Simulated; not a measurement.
**O on a two-dimensional sheet of ZnO of the honeycomb type: a line through an energy map**

How does the energy of O on a two-dimensional sheet of ZnO of the honeycomb type (2 atoms of substrate and one adsorbate in a 1 × 1 cell) vary with position of O3 along the long diagonal of the hexagonal surface cell, from above Zn1, at height of O3 above the plane of Zn1 = 1.45 Å?

Program: an electronic-structure code. Level of theory: DFT PBE+D3(BJ), scalar-relativistic, plane waves, PAW. These are calculated values, not measurements.

22 further runs of the same task are left out: 22 set aside as unsound or not needed. Runs told in other sessions of the task aren't counted.

### 1 The system as given

It takes space group P3m1 (No. 156, trigonal). Conventional cell: a = 3.272 Å, b = 3.272 Å, c = 17.000 Å, α = 90.00°, β = 90.00°, γ = 120.00°. Around Zn (site symmetry 3m) lie 4 O at 1.45 to 1.89 Å. O (site symmetry 3m) is surrounded by 3 Zn at 1.89 Å. O (site symmetry 3m) has 1 Zn at 1.45 Å in its first shell of neighbours.

Coordinates:

```
CELL_PARAMETERS angstrom
3.27185 0.00000 0.00000
-1.63593 2.83351 0.00000
0.00000 0.00000 17.00000
ATOMIC_POSITIONS crystal
Zn 0.33333 0.66667 0.23529
O 0.66667 0.33333 0.23529
O 0.33333 0.66667 0.32059
```

This is the geometry of the first run shown, built on a cell relaxed beforehand with the same method.

### 2 The scan

Atoms count from 1 in the order of the input.

O is moved along a line over the surface and along the normal, above a rigid substrate.

The axes are (1) position of O3 along the long diagonal of the hexagonal surface cell, from above Zn1: 9 values from 0.00 to 5.04 Å, periodic; (2) height of O3 above the plane of Zn1: 8 values from −0.30 to 3.63 Å.

Nothing else is relaxed. Points are written as (first, second).

### 3 Grid point (0.00 Å, 1.45 Å)

A dipole layer in the vacuum cancels the field that periodic copies would set up if the slab's two faces differ.

File input.yaml:

```yaml
crystal:
  lattice:
    - [3.2718507662, 0.0, 0.0]
    - [-1.6359253831, 2.8335058809, 0.0]
    - [0.0, 0.0, 17.0]
  atoms:
    - { symbol: Zn, position: [0.3333333333, 0.6666666667, 0.2352941176] }
    - { symbol: O, position: [0.6666666667, 0.3333333333, 0.2352941176] }
    - { symbol: O, position: [0.3333333333, 0.6666666667, 0.3205882353], spin: 2.0 }
basis:
  ecutwfc: 420
kpoints:
  mp_grid: { grid: [9, 9, 1] }
hamiltonian:
  xc: pbe
  pseudopotentials: { kind: paw, paw: { folder: soft_1 } }
  dispersion: d3bj
scf:
  occupations: { method: gaussian, width: 0.05 }
output:
  forces: true
  eigenvalues: true
  populations: true
magnetization:
  spin_polarized: true
efield:
  axis: 3
  dipole_correction: true
  ramp_width: 0.04
```

Command:

```console
$ dft run input.yaml --threads 1 --pin off --max-ram 3072MiB --backend cpu --events-out ev --progress --plain --runs-dir out
```

The program printed, cut to the lines that bear on the results:

```text
Warning: RAYON_NUM_THREADS=1 ignored (pool sized by the plan → 1); use --threads N
[...]
Pseudopotentials: kind: paw
Pseudopotential: Zn, paw, valence charge 12, recommended cutoff 420 eV (normal), <dir>
Pseudopotential: O, paw, valence charge 6, recommended cutoff 420 eV (normal), <dir>
Functional definition: PBE
[...]
Crystal: 3 atoms, lattice volume = 157.604 Å³
Basis set: ecut = 420 eV, 3153 PW (Γ), exchange–correlation on 48×48×240 points (8 copies of the dense FFT grid, shifted against one another)
Bands: 17, of which v1, the nominal top of the filled ones, is band 12 counted from 1 (11 counted from 0)
Symmetry: 6 space group operations
k-points: 12 of 81 (time reversal used)
[...]
Starting moments: Σ|m| = 2 μB on 1 of 3 sites
[...]
SCF iter   1: F=—  HF=-4448.939241 eV  |F-HF|=—  |Δ(HF+E_count)|=         —  Δρ=8.88e-2 (↑5.28e-2 ↓8.88e-2)  dr2=2.67e1  dr2_m=2.00e0  M=0.546 μB ∫|m|=0.624 μB  β_m=0.30  ethr=3.10e-3  p=-0.000 e·Å  D=-1.04e-6 V/Å  ΔV_dip=0.00 eV  dr2_dipole=1.45e0  V_vac-E_F(+/−)=7.60/7.60 eV  ⟨swp⟩=6.2  [...]
spin=Collinear: LDOS preconditioning applied to the charge; magnetization (m = ρ↑ − ρ↓) channel mixes plain (no charge-response kernel on spin).
[...]
spin-set hold released at iteration 7 (site moments contracting): the magnetisation degrees of freedom join the quasi-Newton model from the next iteration; the mixer history was flushed
[...]
this state was not tested for a lower state beside it, because the mixer in use, unlike msr1, does not test its closes by its own steps (another_mixer; see scf.mixing.algorithm and scf.lower_state_search)
SCF converged after 16 iterations
Magnetization: 2.0000 μB (13.0000 up, 11.0000 down)
Absolute magnetization: 2.0491 μB (∫|ρ↑−ρ↓|, with the PAW one-centre terms)
Spin contamination: 0.0096 ħ² per cell (⟨S²⟩ above its minimum at these occupations)
Per-site moments (μB) at R_I (Å): [(0.27261915513295487, 0.59812500037125), (0.36086751286156493, 0.7792141172503573), (0.9026565621155551, 0.59812500037125)]
Free energy (F): -4445.644848 eV
[...]
E sigma→0 (E₀):  -4445.644592 eV
Entropy (-TS):   -0.000512 eV (-0.171 meV/atom)
Fermi energy:    -3.719869 eV
Dipole field:    D = -0.202639 V/Å  (p = -0.176493 e·Å, saw-weighted, corrected)
Work function:   Φ+ = 7.9947 eV   Φ− = 4.5499 eV
Levels:          The Fermi level and band energies are counted from a zero that moves with the ramp; work functions are not
[...]
--- Forces (eV/Å), atoms counted from 1 ---
  atom   1  Zn    -0.00000000     0.00000000   -16.35242400
  atom   2  O      0.00000000     0.00000000    -2.85082392
  atom   3  O     -0.00000000     0.00000000    19.20323373
[...]
--- Band table (eV; the first three rows and the last of 24) ---
  k-point 0 ↑: bands = ["-23.9168", "-21.9407", "-11.9201", "-11.7594", "-11.7594", "-11.5441", "-11.5441", "-7.1661", "-6.1070", "-6.1070", "-5.5590", "-4.6888", "-4.6888", "-1.5392", "1.0271", "2.5728", "3.8707"]
[...]
--- Löwdin populations: 3 sites ---
  site symbol       q [e]    m [muB]
     0     Zn     10.3095     0.1679
     1      O      7.0531     0.4262
     2      O      6.4077     1.4007
  spilling = 0.009566 (of n_electrons = 24.000000)
```

Wall time 9.8 s (1 thread of Arm Neoverse V2, shared host); peak memory 0.36 GiB.

From the log: work function 7.99 eV (top face), 4.55 eV (bottom face); gap on the mesh 0.06 eV, too small against the smearing to count; dipole along +c -0.176 e·Å per cell.

### 4 Changing settings: chi_scale 0.0, ecutwfc left out

input.yaml: that of step 3 with these lines changed.

```diff
@@ -9,4 +9,2 @@
     - { symbol: O, position: [0.3333333333, 0.6666666667, 0.3205882353], spin: 2.0 }
-basis:
-  ecutwfc: 420
 kpoints:
@@ -19,2 +17,3 @@
   occupations: { method: gaussian, width: 0.05 }
+  initial_density: { chi_scale: 0.0 }
 output:
@@ -22,3 +21,2 @@
   eigenvalues: true
-  populations: true
 magnetization:
```

Command:

```console
$ dft run input.yaml --threads 1 --pin off --max-ram 3072MiB --backend cpu --events-out ev --progress --plain --runs-dir out
```

The program printed:

```text
Warning: RAYON_NUM_THREADS=1 ignored (pool sized by the plan → 1); use --threads N
Engine: dft, aarch64-unknown-linux-gnu
[... 4 set-up lines as earlier in the session ...]
  parameter kappa = 0.804
  parameter beta = 0.06672455060314922
  exchange = pbe_x(kappa = kappa, mu = beta*pi^2/3)
  correlation = pbe_c(beta = beta)
Crystal: 3 atoms, lattice volume = 157.604 Å³
Basis set: ecut = 420 eV, 3153 PW (Γ), exchange–correlation on 48×48×240 points (8 copies of the dense FFT grid, shifted against one another)
Bands: 17, of which v1, the nominal top of the filled ones, is band 12 counted from 1 (11 counted from 0)
[... 1 set-up line as earlier in the session ...]
k-points: 12 of 81 (time reversal used)
Non-local potential: Zn, projectors of the file, l = 0: 2, l = 1: 2, l = 2: 3, l = 3: 1
Non-local potential: O, projectors of the file, l = 0: 2, l = 1: 2, l = 2: 1
PAW form: soft (Blöchl's): semilocal exchange-correlation on the pseudo side does not see the compensation charge
PAW one-centre angular grid: Zn, 590 points (default); XC on 64 Gauss nodes
PAW one-centre angular grid: O, 110 points (default); XC on 64 Gauss nodes
Initial density: superposition of atomic densities (chi_scale 0, normalization cell)
Starting moments: Σ|m| = 2 μB on 1 of 3 sites
Initial wavefunctions: pseudopotential atomic-orbital guess
Functional: x = pbe(κ = 0.804, μ = 0.2195149727645171), c = pbe(β = 0.06672455060314922)
SCF iter   1: F=—  HF=-4448.936672 eV  |F-HF|=—  |Δ(HF+E_count)|=         —  Δρ=8.88e-2 (↑5.28e-2 ↓8.88e-2)  dr2=2.66e1  dr2_m=2.00e0  M=0.548 μB ∫|m|=0.626 μB  β_m=0.30  ethr=3.10e-3  p=-0.000 e·Å  D=-1.98e-4 V/Å  ΔV_dip=0.00 eV  dr2_dipole=1.44e0  V_vac-E_F(+/−)=7.60/7.60 eV  ⟨swp⟩=6.2  Hψ=2579  notcnv=0
efield: sawtooth ramp at fractional position 0.7579 (placed from the atoms, in the widest stretch of the axis that holds none; the zero of the levels goes with the place), width 0.0400; the density the first Hamiltonian is built on has a dipole p = -0.000 e·Å; the dipole correction subtracts the counter field D = -1.98e-4 V/Å, which shifts the + side's vacuum level by +0.00 eV against the − side's; the planar-averaged density in the ramp window peaks in size at 6.2e-6 e/Å³
preconditioner: auto → LDOS  [metal: Δε(μ)=0.037 eV  Ē_g=13.695 eV  σ=0.050 eV  W_gap=0.39  n_scr=10 (ndim 8)  ℏωp=14.5 eV  f_vac=0.722  D(μ)=5.89/eV (n_scr^D=56)]
spin=Collinear: LDOS preconditioning applied to the charge; magnetization (m = ρ↑ − ρ↓) channel mixes plain (no charge-response kernel on spin).
SCF iter   2: F=—  HF=-4448.633001 eV  |F-HF|=—  |Δ(HF+E_count)|=   3.04e-1  Δρ=8.20e-2 (↑6.01e-2 ↓8.20e-2)  dr2=2.68e1  dr2_m=1.32e0  M=0.181 μB ∫|m|=0.334 μB  β_m=0.30  ethr=3.10e-3  p=-0.055 e·Å  D=-6.32e-2 V/Å  ΔV_dip=1.07 eV  dr2_dipole=1.44e0  V_vac-E_F(+/−)=7.55/6.47 eV  ⟨swp⟩=3.0  Hψ=979  notcnv=0  defer=11  κ⁻¹=1.0e0(r=1)
preconditioner: auto → none  [insulator: Δε(μ)=0.094 eV  Ē_g=13.014 eV  σ=0.050 eV  W_gap=0.82  n_scr=10 (ndim 8)  ℏωp=14.5 eV  f_vac=0.723  D(μ)=1.27/eV (n_scr^D=6)  ε∞_Penn≈2.2]
SCF iter   3: F=—  HF=-4450.089632 eV  |F-HF|=—  |Δ(HF+E_count)|=    1.46e0  Δρ=6.99e-2 (↑4.19e-2 ↓6.99e-2)  dr2=3.35e1  dr2_m=9.19e-1  M=2.223 μB ∫|m|=2.333 μB  β_m=1.00  ethr=3.10e-3  p=-0.493 e·Å  D=-5.67e-1 V/Å  ΔV_dip=9.63 eV  dr2_dipole=6.16e0  V_vac-E_F(+/−)=10.05/0.41 eV  ⟨swp⟩=6.1  Hψ=1801  notcnv=0  defer=11  κ⁻¹=4.6e-3(r=2)
SCF iter   4: F=—  HF=-4445.600304 eV  |F-HF|=—  |Δ(HF+E_count)|=    4.49e0  Δρ=2.85e-2 (↑2.85e-2 ↓2.19e-2)  dr2=1.37e0  dr2_m=3.40e-1  M=2.000 μB ∫|m|=2.015 μB  β_m=0.30  ethr=3.10e-3  p=-0.095 e·Å  D=-1.09e-1 V/Å  ΔV_dip=1.85 eV  dr2_dipole=1.03e-3  V_vac-E_F(+/−)=7.98/6.13 eV  ⟨swp⟩=4.1  Hψ=1189  notcnv=0  defer=19  κ⁻¹=3.7e-3(r=3)
SCF iter   5: F=—  HF=-4445.440352 eV  |F-HF|=—  |Δ(HF+E_count)|=   1.60e-1  Δρ=1.93e-2 (↑1.93e-2 ↓8.62e-3)  dr2=4.32e-1  dr2_m=1.88e-1  M=2.000 μB ∫|m|=2.022 μB  β_m=1.00  ethr=3.10e-3  p=-0.143 e·Å  D=-1.64e-1 V/Å  ΔV_dip=2.78 eV  dr2_dipole=1.53e-2  V_vac-E_F(+/−)=7.93/5.15 eV  ⟨swp⟩=2.4  Hψ=947  notcnv=0  defer=14  κ⁻¹=2.5e-4(r=4)
SCF iter   6: F=—  HF=-4445.523016 eV  |F-HF|=—  |Δ(HF+E_count)|=   8.27e-2  Δρ=7.17e-3 (↑7.17e-3 ↓6.77e-3)  dr2=6.15e-2  dr2_m=2.84e-2  M=2.000 μB ∫|m|=2.028 μB  β_m=0.30  ethr=1.80e-3  p=-0.155 e·Å  D=-1.78e-1 V/Å  ΔV_dip=3.02 eV  dr2_dipole=8.33e-5  V_vac-E_F(+/−)=7.95/4.93 eV  ⟨swp⟩=2.6  Hψ=762  notcnv=0  defer=14  κ⁻¹=1.0e-4(r=5)
SCF iter   7: F=—  HF=-4445.602942 eV  |F-HF|=—  |Δ(HF+E_count)|=   7.99e-2  Δρ=6.14e-3 (↑3.90e-3 ↓6.14e-3)  dr2=3.34e-2  dr2_m=3.03e-2  M=2.000 μB ∫|m|=2.030 μB  β_m=1.20  ethr=2.56e-4  p=-0.156 e·Å  D=-1.80e-1 V/Å  ΔV_dip=3.05 eV  dr2_dipole=2.59e-3  V_vac-E_F(+/−)=7.92/4.87 eV  ⟨swp⟩=3.1  Hψ=817  notcnv=0  defer=15
Mixer restart at iter 7: flushing history
spin-set hold released at iteration 7 (site moments contracting): the magnetisation degrees of freedom join the quasi-Newton model from the next iteration; the mixer history was flushed
SCF iter   8: F=—  HF=-4445.607514 eV  |F-HF|=—  |Δ(HF+E_count)|=   4.57e-3  Δρ=3.04e-3 (↑1.33e-3 ↓3.04e-3)  dr2=7.99e-3  dr2_m=4.68e-3  M=2.000 μB ∫|m|=2.037 μB  β_m=1.20  ethr=1.39e-4  p=-0.177 e·Å  D=-2.03e-1 V/Å  ΔV_dip=3.45 eV  dr2_dipole=5.16e-4  V_vac-E_F(+/−)=8.02/4.58 eV  ⟨swp⟩=2.6  Hψ=957  notcnv=0  defer=17  κ⁻¹=1.0e0(r=1)
density mixer auto → broyden: gapped, with few screened modes (density of states about μ 1.40 of a free-electron gas's, 10 screened modes)
SCF iter   9: F=—  HF=-4445.625021 eV  |F-HF|=—  |Δ(HF+E_count)|=   1.75e-2  Δρ=1.03e-3 (↑8.07e-4 ↓1.03e-3)  dr2=2.04e-3  dr2_m=2.63e-4  M=2.000 μB ∫|m|=2.038 μB  β_m=1.20  ethr=3.33e-5  p=-0.170 e·Å  D=-1.95e-1 V/Å  ΔV_dip=3.32 eV  dr2_dipole=1.64e-4  V_vac-E_F(+/−)=7.98/4.66 eV  ⟨swp⟩=2.7  Hψ=752  notcnv=0  defer=17  κ⁻¹=1.4e-2(r=2)
SCF iter  10: F=—  HF=-4445.632430 eV  |F-HF|=—  |Δ(HF+E_count)|=   7.41e-3  Δρ=6.10e-4 (↑6.10e-4 ↓5.87e-4)  dr2=6.32e-4  dr2_m=3.46e-5  M=2.000 μB ∫|m|=2.041 μB  β_m=1.20  ethr=8.51e-6  p=-0.173 e·Å  D=-1.99e-1 V/Å  ΔV_dip=3.38 eV  dr2_dipole=1.07e-7  V_vac-E_F(+/−)=8.00/4.61 eV  ⟨swp⟩=2.1  Hψ=544  notcnv=0  defer=17  κ⁻¹=3.9e-3(r=3)
SCF iter  11: F=—  HF=-4445.641072 eV  |F-HF|=—  |Δ(HF+E_count)|=   8.64e-3  Δρ=2.76e-4 (↑2.76e-4 ↓2.67e-4)  dr2=1.14e-4  dr2_m=3.05e-6  M=2.000 μB ∫|m|=2.043 μB  β_m=1.20  ethr=2.64e-6  p=-0.175 e·Å  D=-2.01e-1 V/Å  ΔV_dip=3.41 eV  dr2_dipole=3.66e-7  V_vac-E_F(+/−)=8.00/4.58 eV  ⟨swp⟩=2.2  Hψ=755  notcnv=0  defer=17  κ⁻¹=9.6e-4(r=4)
SCF iter  12: F=—  HF=-4445.644639 eV  |F-HF|=—  |Δ(HF+E_count)|=   3.57e-3  Δρ=6.12e-5 (↑5.88e-5 ↓6.12e-5)  dr2=1.21e-5  dr2_m=7.26e-7  M=2.000 μB ∫|m|=2.046 μB  β_m=1.20  ethr=4.76e-7  p=-0.176 e·Å  D=-2.02e-1 V/Å  ΔV_dip=3.44 eV  dr2_dipole=4.22e-7  V_vac-E_F(+/−)=8.00/4.56 eV  ⟨swp⟩=2.7  Hψ=803  notcnv=0  defer=17  κ⁻¹=3.0e-5(r=5)
SCF iter  13: F=—  HF=-4445.644795 eV  |F-HF|=—  |Δ(HF+E_count)|=   1.56e-4  Δρ=3.04e-5 (↑3.04e-5 ↓2.86e-5)  dr2=1.94e-6  dr2_m=2.30e-7  M=2.000 μB ∫|m|=2.046 μB  β_m=1.20  ethr=5.02e-8  p=-0.176 e·Å  D=-2.03e-1 V/Å  ΔV_dip=3.44 eV  dr2_dipole=1.98e-8  V_vac-E_F(+/−)=8.00/4.55 eV  ⟨swp⟩=2.2  Hψ=790  notcnv=0  defer=17  κ⁻¹=9.3e-6(r=6)
SCF iter  14: F=—  HF=-4445.644843 eV  |F-HF|=—  |Δ(HF+E_count)|=   4.84e-5  Δρ=1.02e-5 (↑1.02e-5 ↓8.31e-6)  dr2=2.03e-7  dr2_m=1.89e-8  M=2.000 μB ∫|m|=2.047 μB  β_m=1.20  ethr=8.08e-9  p=-0.176 e·Å  D=-2.03e-1 V/Å  ΔV_dip=3.44 eV  dr2_dipole=2.98e-10  V_vac-E_F(+/−)=7.99/4.55 eV  ⟨swp⟩=2.0  Hψ=765  notcnv=0  defer=17  κ⁻¹=1.0e-6(r=7)
SCF iter  15: F=—  HF=-4445.644848 eV  |F-HF|=—  |Δ(HF+E_count)|=   4.79e-6  Δρ=3.52e-6 (↑1.92e-6 ↓3.52e-6)  dr2=3.83e-8  dr2_m=3.12e-9  M=2.000 μB ∫|m|=2.047 μB  β_m=1.20  ethr=4.17e-10  p=-0.176 e·Å  D=-2.03e-1 V/Å  ΔV_dip=3.44 eV  dr2_dipole=2.04e-9  V_vac-E_F(+/−)=7.99/4.55 eV  ⟨swp⟩=11.3  Hψ=2834  notcnv=0  κ⁻¹=1.7e-7(r=8)
SCF iter  16: F=-4445.644848 eV  HF=-4445.644848 eV  |F-HF|=1.81e-7  |Δ(HF+E_count)|=   2.43e-7  Δρ=1.29e-6 (↑1.15e-6 ↓1.29e-6)  dr2=3.30e-9  dr2_m=2.99e-10  M=2.000 μB ∫|m|=2.047 μB  ethr=1.60e-10  p=-0.176 e·Å  D=-2.03e-1 V/Å  ΔV_dip=3.44 eV  dr2_dipole=1.42e-11  V_vac-E_F(+/−)=7.99/4.55 eV  ⟨swp⟩=6.0  Hψ=1755  notcnv=0
SCF 1 converged in 16 iterations: F = -4445.644848 eV  dr2 = 3.30e-9
this state was not tested for a lower state beside it, because the mixer in use, unlike msr1, does not test its closes by its own steps (another_mixer; see scf.mixing.algorithm and scf.lower_state_search)
SCF converged after 16 iterations
Magnetization: 2.0000 μB (13.0000 up, 11.0000 down)
Absolute magnetization: 2.0491 μB (∫|ρ↑−ρ↓|, with the PAW one-centre terms)
Spin contamination: 0.0096 ħ² per cell (⟨S²⟩ above its minimum at these occupations)
Per-site moments (μB) at R_I (Å): [(0.2726182116269895, 0.59812500037125), (0.36086464323423256, 0.7792141172503573), (0.9026582861116291, 0.59812500037125)]
Free energy (F): -4445.644848 eV
Harris-Foulkes:  -4445.644848 eV  (|F-HF|=1.81e-7)
Internal energy: -4445.644336 eV  (E = F + TS)
E sigma→0 (E₀):  -4445.644592 eV
Entropy (-TS):   -0.000512 eV (-0.171 meV/atom)
Fermi energy:    -3.719864 eV
Dipole field:    D = -0.202632 V/Å  (p = -0.176487 e·Å, saw-weighted, corrected)
Work function:   Φ+ = 7.9947 eV   Φ− = 4.5499 eV
Levels:          The Fermi level and band energies are counted from a zero that moves with the ramp; work functions are not
--- Per-component energies (eV) ---
  E_band       = -263.221259
  E_kinetic    = 485.991750
  E_local      = -14170.666544  (includes V_loc(G=0)·N_el)
  E_nonlocal   = 925.096778
  E_hartree    = 6614.902799
  E_xc         = -220.885483
  E_vxc        = -232.575783  (∫ρ·V_xc dr)
  E_paw        = -2218.970583  (= ΣΔE_a)
  E_vpaw       = -499.150156  (= ΣTr[D̂ρ^β])
  E_aug_tail   = 0.001248  (compensation charges beyond the density's cutoff)
  E_efield     = 0.017881  (sawtooth field / dipole correction)
  E_vefield    = -1.727141  (∫n·V_field dr)
  E_ewald      = 4139.139364
  E_disp       = -0.271545  (pairwise vdW)
  E_smearing   = -0.000512  (= −TS)
  E_closure    = 0.000000  (closes the sum)
  Σ components = -4445.644848   (vs F -4445.644848, Δ=0.00e0)
--- Forces (eV/Å), atoms counted from 1 ---
  atom   1  Zn    -0.00000000    -0.00000000   -16.35243795
  atom   2  O      0.00000000    -0.00000000    -2.85083177
  atom   3  O     -0.00000000     0.00000000    19.20325465
  max |Σ_I F_I| component: 1.51e-5 eV/Å
--- Band table (eV; the first three rows and the last of 24) ---
  k-point 0 ↑: bands = ["-23.9168", "-21.9408", "-11.9200", "-11.7594", "-11.7594", "-11.5441", "-11.5441", "-7.1661", "-6.1069", "-6.1069", "-5.5590", "-4.6888", "-4.6888", "-1.5392", "1.0271", "2.5728", "3.8707"]
  k-point 1 ↑: bands = ["-23.8609", "-21.9324", "-12.0307", "-11.7007", "-11.6859", "-11.5440", "-11.5361", "-7.0792", "-6.6128", "-6.2476", "-5.4761", "-4.7413", "-4.6190", "-1.2702", "1.2752", "2.8203", "4.0790"]
  k-point 2 ↑: bands = ["-23.7142", "-21.9147", "-12.1631", "-11.7869", "-11.6264", "-11.4250", "-11.3540", "-7.6435", "-6.7285", "-6.6276", "-5.5996", "-4.8553", "-4.4842", "-0.5854", "1.9927", "3.5408", "4.7070"]
  k-point 11 ↓: bands = ["-21.3801", "-21.2747", "-11.5105", "-11.3356", "-11.2962", "-10.4426", "-9.7209", "-8.5865", "-8.5493", "-5.4685", "-3.7489", "-3.6909", "-3.0933", "2.4315", "4.6018", "5.9350", "7.0945"]
```

It took 8.2 s on 1 thread of Arm Neoverse V2, shared host; peak memory 0.35 GiB.

```
    run     ending  energy change  gap (eV)  abs. moment (μB)  force (eV/Å)  cycles   time
 step 3  converged              0      0.06              2.05         19.20      16  9.8 s
variant  converged   0.0 meV/atom      0.06              2.05         19.20      16  8.2 s
```

Energy and cycle count are those of the reference, so the change (start) left the result and the number of cycles as they were.

### 5 Point (0.63 Å, 1.45 Å)

input.yaml: that of step 3 with these lines changed.

```diff
@@ -8,3 +8,3 @@
     - { symbol: O, position: [0.6666666667, 0.3333333333, 0.2352941176] }
-    - { symbol: O, position: [0.3333333333, 0.6666666667, 0.3205882353], spin: 2.0 }
+    - { symbol: O, position: [0.4444444444, 0.5555555556, 0.3205882353], spin: 2.0 }
 basis:
```

Command:

```console
$ dft run input.yaml --threads 1 --pin off --max-ram 3072MiB --backend cpu --events-out ev --progress --plain --runs-dir out
```

The program printed, cut to the lines that bear on the results:

```text
[...]
SCF converged after 36 iterations
Magnetization: 0.0414 μB (12.0207 up, 11.9793 down)
Absolute magnetization: 0.7966 μB (∫|ρ↑−ρ↓|, with the PAW one-centre terms)
Spin contamination: 0.4269 ħ² per cell (⟨S²⟩ above its minimum at these occupations)
Per-site moments (μB) at R_I (Å): [(-0.07704226446761968, 0.6520869305566396), (-0.003726118819015936, 0.7792141171717216), (0.0926052253857941, 0.6520869305566396)]
Free energy (F): -4447.276411 eV
[...]
E sigma→0 (E₀):  -4447.275821 eV
Entropy (-TS):   -0.001180 eV (-0.393 meV/atom)
Fermi energy:    -3.549817 eV
Dipole field:    D = -0.248730 V/Å  (p = -0.216638 e·Å, saw-weighted, corrected)
Work function:   Φ+ = 8.1885 eV   Φ− = 3.9601 eV
Levels:          The Fermi level and band energies are counted from a zero that moves with the ramp; work functions are not
[...]
--- Forces (eV/Å), atoms counted from 1 ---
  atom   1  Zn    -3.48119570     2.00986928    -6.59756854
  atom   2  O     -0.54426299     0.31423039    -1.77424603
  atom   3  O      4.02547360    -2.32410827     8.37176778
[...]
--- Band table (eV; the first three rows and the last of 50) ---
  k-point 0 ↑: bands = ["-23.4973", "-20.5516", "-11.3889", "-11.2027", "-10.1466", "-9.9356", "-9.8622", "-7.5933", "-5.5604", "-5.1100", "-4.8516", "-3.9943", "-3.6867", "-1.4168", "0.6122", "2.2220", "4.1985"]
[...]
--- Löwdin populations: 3 sites ---
  site symbol       q [e]    m [muB]
     0     Zn     10.3764    -0.0509
     1      O      6.9336    -0.0069
     2      O      6.4831     0.1036
  spilling = 0.008621 (of n_electrons = 24.000000)
```

Run time: 33 s. Hardware: 1 thread of Arm Neoverse V2, shared host; peak memory 0.41 GiB.

From the log: work function 8.19 eV (top face), 3.96 eV (bottom face); dipole along +c -0.217 e·Å per cell.

(Part 1 of 2 ends here.)
